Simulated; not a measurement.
# TlAt (CsCl type): from the first guess to the electronic structure, part 2 of 3

Aim: bring TlAt (CsCl type) to zero pressure, then compute its bands, density of states and charges. This structure was made by substitution into a known type, so it needn't be the compound's stable form.

DFT PBEsol, scalar-relativistic, plane waves, PAW. The steps go on from the part before.

## 10. Stepping to 39.913 Å³/atom (PBEsol, 4×4×4 mesh)

The input, input.yaml:

```yaml
crystal:
  lattice:
    - [4.3057451008, 0.0, 0.0]
    - [0.0, 4.3057451008, 0.0]
    - [0.0, 0.0, 4.3057451008]
  atoms:
    - { symbol: Tl, position: [0.0, 0.0, 0.0] }
    - { symbol: At, position: [0.5, 0.5, 0.5] }
basis:
  ecutwfc: 600
  ecutrho_ratio: 5
kpoints:
  mp_grid: { grid: [4, 4, 4] }
hamiltonian:
  xc: pbesol
scf:
  occupations: { method: gaussian, width: 0.05 }
output:
  forces: true
  stress: true
  eigenvalues: true
```

Launch:

```sh
> dft run input.yaml --threads 4 --pin off --max-ram 4096MiB --backend cpu --events-out ev --progress --plain --runs-dir out
```

Log, cut to the lines that bear on the results:

```text
Warning: basis.ecutwfc = 600 eV is below the records' recommended 620 eV, and the density's cutoff is lower with it unless basis.ecutrho_ratio is high enough to keep the records' density cutoff: compare with a run at a higher cutoff
Warning: RAYON_NUM_THREADS=4 ignored (pool sized by the plan → 4); use --threads N
[...]
Pseudopotentials: kind: paw
Pseudopotential: Tl, paw, valence charge 13, recommended cutoff 420 eV (normal), Tl.paw
Pseudopotential: At, paw, valence charge 25, recommended cutoff 620 eV (normal), At.paw
Functional definition: PBEsol
[...]
SCF converged after 7 iterations
Free energy (F): -28888.761531 eV
[...]
E sigma→0 (E₀):  -28888.761531 eV
Fermi energy:    7.633573 eV
[...]
--- Forces (eV/Å), atoms counted from 1 ---
  atom   1  Tl    -0.00000000     0.00000000     0.00000000
  atom   2  At     0.00000000    -0.00000000    -0.00000000
[...]
--- Stress (GPa, compression-positive) ---
       -0.989610       0.000000       0.000000
        0.000000      -0.989610       0.000000
        0.000000       0.000000      -0.989610
  P = ⅓ Tr σ = -0.9896 GPa (-9.896 kbar)
--- Band table (eV; the first three rows and the last of 10) ---
[... band rows left out ...]
[...]
```

Wall time 1.2 s (4 threads of Arm Neoverse N1, shared host); peak memory 0.4 GiB.

Read off: volume 39.913 Å³/atom, pressure -0.99 GPa, mesh gap 1.28 eV.

## 11. Next volume: 37.917 Å³/atom (PBEsol, 4×4×4 mesh)

input.yaml, as its differences from that of step 10:

```diff
@@ -2,5 +2,5 @@
   lattice:
-    - [4.3057451008, 0.0, 0.0]
-    - [0.0, 4.3057451008, 0.0]
-    - [0.0, 0.0, 4.3057451008]
+    - [4.2327522691, 0.0, 0.0]
+    - [0.0, 4.2327522691, 0.0]
+    - [0.0, 0.0, 4.2327522691]
   atoms:
```

Launch:

```sh
> dft run input.yaml --threads 4 --pin off --max-ram 4096MiB --backend cpu --events-out ev --progress --plain --runs-dir out
```

Log, cut to the lines that bear on the results:

```text
Warning: basis.ecutwfc = 600 eV is below the records' recommended 620 eV, and the density's cutoff is lower with it unless basis.ecutrho_ratio is high enough to keep the records' density cutoff: compare with a run at a higher cutoff
Warning: RAYON_NUM_THREADS=4 ignored (pool sized by the plan → 4); use --threads N
[...]
Pseudopotentials: kind: paw
Pseudopotential: Tl, paw, valence charge 13, recommended cutoff 420 eV (normal), Tl.paw
Pseudopotential: At, paw, valence charge 25, recommended cutoff 620 eV (normal), At.paw
Functional definition: PBEsol
[...]
SCF converged after 7 iterations
Free energy (F): -28888.774526 eV
[...]
E sigma→0 (E₀):  -28888.774526 eV
Fermi energy:    8.298927 eV
[...]
--- Forces (eV/Å), atoms counted from 1 ---
  atom   1  Tl    -0.00000000     0.00000000    -0.00000000
  atom   2  At     0.00000000    -0.00000000    -0.00000000
[...]
--- Stress (GPa, compression-positive) ---
        0.000519       0.000000       0.000000
        0.000000       0.000519       0.000000
        0.000000       0.000000       0.000519
  P = ⅓ Tr σ = 0.0005 GPa (0.005 kbar)
--- Band table (eV; the first three rows and the last of 10) ---
[... band rows left out ...]
[...]
```

It took 1.2 s on 4 threads of Arm Neoverse N1, shared host; peak memory 0.39 GiB.

Read off: volume 37.917 Å³/atom, pressure 0.00 GPa, gap on the mesh 1.25 eV.

## 12. The same volume on a finer mesh

input.yaml, as its differences from that of step 11:

```diff
@@ -12,3 +12,3 @@
 kpoints:
-  mp_grid: { grid: [4, 4, 4] }
+  mp_grid: { grid: [6, 6, 6] }
 hamiltonian:
```

Launch:

```sh
> dft run input.yaml --threads 4 --pin off --max-ram 4096MiB --backend cpu --events-out ev --progress --plain --runs-dir out
```

Log, cut to the lines that bear on the results:

```text
Warning: basis.ecutwfc = 600 eV is below the records' recommended 620 eV, and the density's cutoff is lower with it unless basis.ecutrho_ratio is high enough to keep the records' density cutoff: compare with a run at a higher cutoff
Warning: RAYON_NUM_THREADS=4 ignored (pool sized by the plan → 4); use --threads N
[...]
Pseudopotentials: kind: paw
Pseudopotential: Tl, paw, valence charge 13, recommended cutoff 420 eV (normal), Tl.paw
Pseudopotential: At, paw, valence charge 25, recommended cutoff 620 eV (normal), At.paw
Functional definition: PBEsol
[...]
SCF converged after 7 iterations
Free energy (F): -28888.812848 eV
[...]
E sigma→0 (E₀):  -28888.812848 eV
Fermi energy:    8.376200 eV
[...]
--- Forces (eV/Å), atoms counted from 1 ---
  atom   1  Tl    -0.00000000     0.00000000     0.00000000
  atom   2  At     0.00000000    -0.00000000     0.00000000
[...]
--- Stress (GPa, compression-positive) ---
       -0.276353      -0.000000       0.000000
       -0.000000      -0.276353       0.000000
        0.000000       0.000000      -0.276353
  P = ⅓ Tr σ = -0.2764 GPa (-2.764 kbar)
--- Band table (eV; the first three rows and the last of 20) ---
[... band rows left out ...]
[...]
```

Wall time 1.9 s (4 threads of Arm Neoverse N1, shared host); peak memory 0.43 GiB.

Result: volume 37.917 Å³/atom, pressure -0.28 GPa, mesh gap 1.10 eV.

## 13. Next volume: 37.766 Å³/atom

input.yaml, as its differences from that of step 12:

```diff
@@ -2,5 +2,5 @@
   lattice:
-    - [4.2327522691, 0.0, 0.0]
-    - [0.0, 4.2327522691, 0.0]
-    - [0.0, 0.0, 4.2327522691]
+    - [4.2271010577, 0.0, 0.0]
+    - [0.0, 4.2271010577, 0.0]
+    - [0.0, 0.0, 4.2271010577]
   atoms:
```

Launch:

```sh
> dft run input.yaml --threads 4 --pin off --max-ram 4096MiB --backend cpu --events-out ev --progress --plain --runs-dir out
```

Log, cut to the lines that bear on the results:

```text
Warning: basis.ecutwfc = 600 eV is below the records' recommended 620 eV, and the density's cutoff is lower with it unless basis.ecutrho_ratio is high enough to keep the records' density cutoff: compare with a run at a higher cutoff
Warning: RAYON_NUM_THREADS=4 ignored (pool sized by the plan → 4); use --threads N
[...]
Pseudopotentials: kind: paw
Pseudopotential: Tl, paw, valence charge 13, recommended cutoff 420 eV (normal), Tl.paw
Pseudopotential: At, paw, valence charge 25, recommended cutoff 620 eV (normal), At.paw
Functional definition: PBEsol
[...]
SCF converged after 7 iterations
Free energy (F): -28888.813301 eV
[...]
E sigma→0 (E₀):  -28888.813301 eV
Fermi energy:    8.432692 eV
[...]
--- Forces (eV/Å), atoms counted from 1 ---
  atom   1  Tl    -0.00000000     0.00000000     0.00000000
  atom   2  At     0.00000000    -0.00000000    -0.00000000
[...]
--- Stress (GPa, compression-positive) ---
       -0.190991       0.000000       0.000000
        0.000000      -0.190991       0.000000
        0.000000       0.000000      -0.190991
  P = ⅓ Tr σ = -0.1910 GPa (-1.910 kbar)
--- Band table (eV; the first three rows and the last of 20) ---
[... band rows left out ...]
[...]
```

Run time: 1.8 s. Hardware: 4 threads of Arm Neoverse N1, shared host; peak memory 0.43 GiB.

Read off: volume 37.766 Å³/atom, pressure -0.19 GPa, mesh gap 1.09 eV.

## 14. Stepping to 37.438 Å³/atom

input.yaml, as its differences from that of step 13:

```diff
@@ -2,5 +2,5 @@
   lattice:
-    - [4.2271010577, 0.0, 0.0]
-    - [0.0, 4.2271010577, 0.0]
-    - [0.0, 0.0, 4.2271010577]
+    - [4.2148403411, 0.0, 0.0]
+    - [0.0, 4.2148403411, 0.0]
+    - [0.0, 0.0, 4.2148403411]
   atoms:
```

Launch:

```sh
> dft run input.yaml --threads 4 --pin off --max-ram 4096MiB --backend cpu --events-out ev --progress --plain --runs-dir out
```

Log, cut to the lines that bear on the results:

```text
Warning: basis.ecutwfc = 600 eV is below the records' recommended 620 eV, and the density's cutoff is lower with it unless basis.ecutrho_ratio is high enough to keep the records' density cutoff: compare with a run at a higher cutoff
Warning: RAYON_NUM_THREADS=4 ignored (pool sized by the plan → 4); use --threads N
[...]
Pseudopotentials: kind: paw
Pseudopotential: Tl, paw, valence charge 13, recommended cutoff 420 eV (normal), Tl.paw
Pseudopotential: At, paw, valence charge 25, recommended cutoff 620 eV (normal), At.paw
Functional definition: PBEsol
[...]
SCF converged after 7 iterations
Free energy (F): -28888.813695 eV
[...]
E sigma→0 (E₀):  -28888.813695 eV
Fermi energy:    8.552597 eV
[...]
--- Forces (eV/Å), atoms counted from 1 ---
  atom   1  Tl    -0.00000000     0.00000000    -0.00000000
  atom   2  At     0.00000000    -0.00000000    -0.00000000
[...]
--- Stress (GPa, compression-positive) ---
        0.000712       0.000000       0.000000
        0.000000       0.000712       0.000000
        0.000000       0.000000       0.000712
  P = ⅓ Tr σ = 0.0007 GPa (0.007 kbar)
--- Band table (eV; the first three rows and the last of 20) ---
[... band rows left out ...]
[...]
```

Wall time 1.8 s (4 threads of Arm Neoverse N1, shared host); peak memory 0.43 GiB.

This gives: volume 37.438 Å³/atom, pressure 0.00 GPa, mesh gap 1.06 eV.

## 15. The way to zero pressure

| step | level | mesh | relaxed | volume (Å³/atom) | pressure (GPa) |
| --- | --- | --- | --- | --- | --- |
| 2 | PBEsol | 4×4×4 | nothing | 58.323 | -3.01 |
| 3 | PBEsol | 4×4×4 | nothing | 57.154 | -3.02 |
| 4 | PBEsol | 4×4×4 | nothing | 54.297 | -3.04 |
| 5 | PBEsol | 4×4×4 | nothing | 51.582 | -2.99 |
| 6 | PBEsol | 4×4×4 | nothing | 49.003 | -2.86 |
| 7 | PBEsol | 4×4×4 | nothing | 46.553 | -2.62 |
| 8 | PBEsol | 4×4×4 | nothing | 44.225 | -2.26 |
| 9 | PBEsol | 4×4×4 | nothing | 42.014 | -1.73 |
| 10 | PBEsol | 4×4×4 | nothing | 39.913 | -0.99 |
| 11 | PBEsol | 4×4×4 | nothing | 37.917 | 0.00 |
| 12 | PBEsol | 6×6×6 | nothing | 37.917 | -0.28 |
| 13 | PBEsol | 6×6×6 | nothing | 37.766 | -0.19 |
| 14 | PBEsol | 6×6×6 | nothing | 37.438 | 0.00 |

The cell before and after:

| cell as typed | before | after | change |
| --- | --- | --- | --- |
| a (Å) | 4.886 | 4.215 | -13.7 % |
| b (Å) | 4.886 | 4.215 | -13.7 % |
| c (Å) | 4.886 | 4.215 | -13.7 % |
| volume (Å³/atom) | 58.323 | 37.438 | -35.8 % |
| shortest distance (Å) | 4.231 | 3.650 | -13.7 % |
| space group | Pm-3m | Pm-3m | same |

[end of part 2 of 3]
